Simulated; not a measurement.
# CH5NSi + H2: a complex and its separated parts

The complex below is one end of an elementary step. How strongly is it bound against its free parts?

Computed with an electronic-structure code, Gaussian basis. Level: PBE0-D4/def2-TZVP structures, single points in def2-TZVPP, no counterpoise correction.

Levels: SPW92, PBE-D4, BLYP-D4, r2SCAN-D4, B97M-V, PBE0-D4, B3LYP-D4, r2SCAN0-D4, BHLYP-D4, CAM-B3LYP-D4, wB97X-V, wB97M-V, B2PLYP, PBE-QIDH, RPA on PBE, Hartree-Fock, MP2, CCSD, CCSD(T).

Cores are frozen in the correlated methods. B3LYP uses VWN-RPA correlation. B2PLYP carries no dispersion term here.

59 further runs of the same task are left out: 3 that didn't finish, 56 set aside as unsound or not needed.

**1. The system as given**

The complex: 10 atoms, charge 0, spin multiplicity 1.

Atoms are counted from 1 here; the program's logs count them from 0.

Bond lengths: Si1–N3 1.594 Å, Si1–H5 1.493 Å, Si1–C6 1.847 Å, H2–H4 0.751 Å, N3–H7 1.011 Å, C6–H8 1.093 Å, C6–H9 1.094 Å, C6–H10 1.090 Å. Angles: N3–Si1–H5 127.3°, N3–Si1–C6 120.2°, H5–Si1–C6 112.5°, Si1–N3–H7 121.2°, Si1–C6–H8 110.6°, Si1–C6–H9 110.6°, Si1–C6–H10 109.8°, H8–C6–H9 107.2°, H8–C6–H10 109.3°, H9–C6–H10 109.3°.

Geometry (Å):

```xyz
10

Si   -0.79798    0.76739    0.30361
H     2.19919   -0.98916   -2.00820
N    -0.13236    1.20140   -1.07852
H     1.69384   -0.45109   -1.87264
H    -1.87287    1.48163    1.05436
C    -0.24852   -0.77634    1.15488
H    -0.42183    2.04392   -1.55726
H     0.13301   -0.54933    2.15419
H    -1.08738   -1.46698    1.27760
H     0.53491   -1.26154    0.57198
```

Its parts: CH5NSi holds atoms 1, 3, 5, 6, 7, 8, 9, 10; H2 holds atoms 2, 4. Each part counts its atoms afresh in its own runs.

**2. Relaxing CH5NSi alone**

relax-a/in.yaml

```yaml
crystal:
  periodic: [false, false, false]
  atoms:
    - {symbol: Si, position_ang: [-0.797982, 0.767394, 0.303612]}
    - {symbol: N, position_ang: [-0.132361, 1.201396, -1.078518]}
    - {symbol: H, position_ang: [-1.872873, 1.481627, 1.054361]}
    - {symbol: C, position_ang: [-0.248516, -0.776337, 1.154875]}
    - {symbol: H, position_ang: [-0.421831, 2.043919, -1.557265]}
    - {symbol: H, position_ang: [0.133007, -0.549332, 2.154188]}
    - {symbol: H, position_ang: [-1.087380, -1.466983, 1.277599]}
    - {symbol: H, position_ang: [0.534909, -1.261535, 0.571981]}
basis:
  gaussian: {orbitals: def2-TZVP}
hamiltonian: {xc: pbe0, dispersion: d4}
relax: {f_tol: 0.005, max_steps: 200}
```

Run with:

```console
dft run in.yaml --threads 2 --pin off --events-out ev --progress --plain --max-ram 4352MiB
```

After this run come: Relaxing H2 alone; SPW92/def2-TZVPP; PBE-D4/def2-TZVPP; BLYP-D4/def2-TZVPP; r2SCAN-D4/def2-TZVPP; B97M-V/def2-TZVPP; PBE0-D4/def2-TZVPP; B3LYP-D4/def2-TZVPP; r2SCAN0-D4/def2-TZVPP; BHLYP-D4/def2-TZVPP; CAM-B3LYP-D4/def2-TZVPP; wB97X-V/def2-TZVPP; wB97M-V/def2-TZVPP; B2PLYP/def2-TZVPP; PBE-QIDH/def2-TZVPP; RPA on PBE/def2-TZVPP; CCSD(T)/def2-TZVPP; Vibrations of CH5NSi; Vibrations of H2.

Before running it: what results should come out? Wanted: complex less parts, CCSD(T)/def2-TZVPP; with zero-point energy; largest T1 diagnostic.

As calculated:

```
                              quantity           value
complex less parts, CCSD(T)/def2-TZVPP  -1.03 kcal/mol
                with zero-point energy  +0.46 kcal/mol
                 largest T1 diagnostic           0.017
```

**Reading.** At CCSD(T) the complex lies 1.03 kcal/mol below its parts. r2SCAN-D4 is the best functional here (+0.02 kcal/mol from CCSD(T)); SPW92 is the worst (-1.57 kcal/mol). Mean unsigned error by rung: LDA 1.57, GGA 0.42, meta-GGA 0.18, hybrid 0.35, range-separated hybrid 0.33, double hybrid 0.14 kcal/mol. PBE-D4 gives a relative energy 0.63 kcal/mol too low, an error of 61 % of the reference. No counterpoise was applied, and triple zeta lacks some correlation, so the CCSD(T) reference has a basis error of its own, and close matches with it are partly luck.

Run times: 122 of the runs behind this (inputs of 2 to 10 atoms) needed 0.1 s to 4.2 min of wall time each (median 4 s), on 2 threads of Arm Neoverse N1. Of these: PBE-D4/def2-TZVPP (5 runs, 2 to 10 atoms), 0.15 to 3.2 s each; BHLYP-D4/def2-TZVPP (5 runs, 2 to 10 atoms), 0.15 to 4.1 s each; PBE0-D4/def2-TZVP relaxation (2 runs, 2 to 8 atoms), 0.2 to 12 s each; r2SCAN0-D4/def2-TZVPP (5 runs, 2 to 10 atoms), 0.55 to 7.5 s each; B97M-V/def2-TZVPP (5 runs, 2 to 10 atoms), 0.35 to 16 s each; PBE0-D4/def2-TZVP (2 runs, 10 atoms), 68 s to 4.2 min each. The times give a sense of scale, and aren't a controlled comparison. The hosts were shared, and the program was a development build.
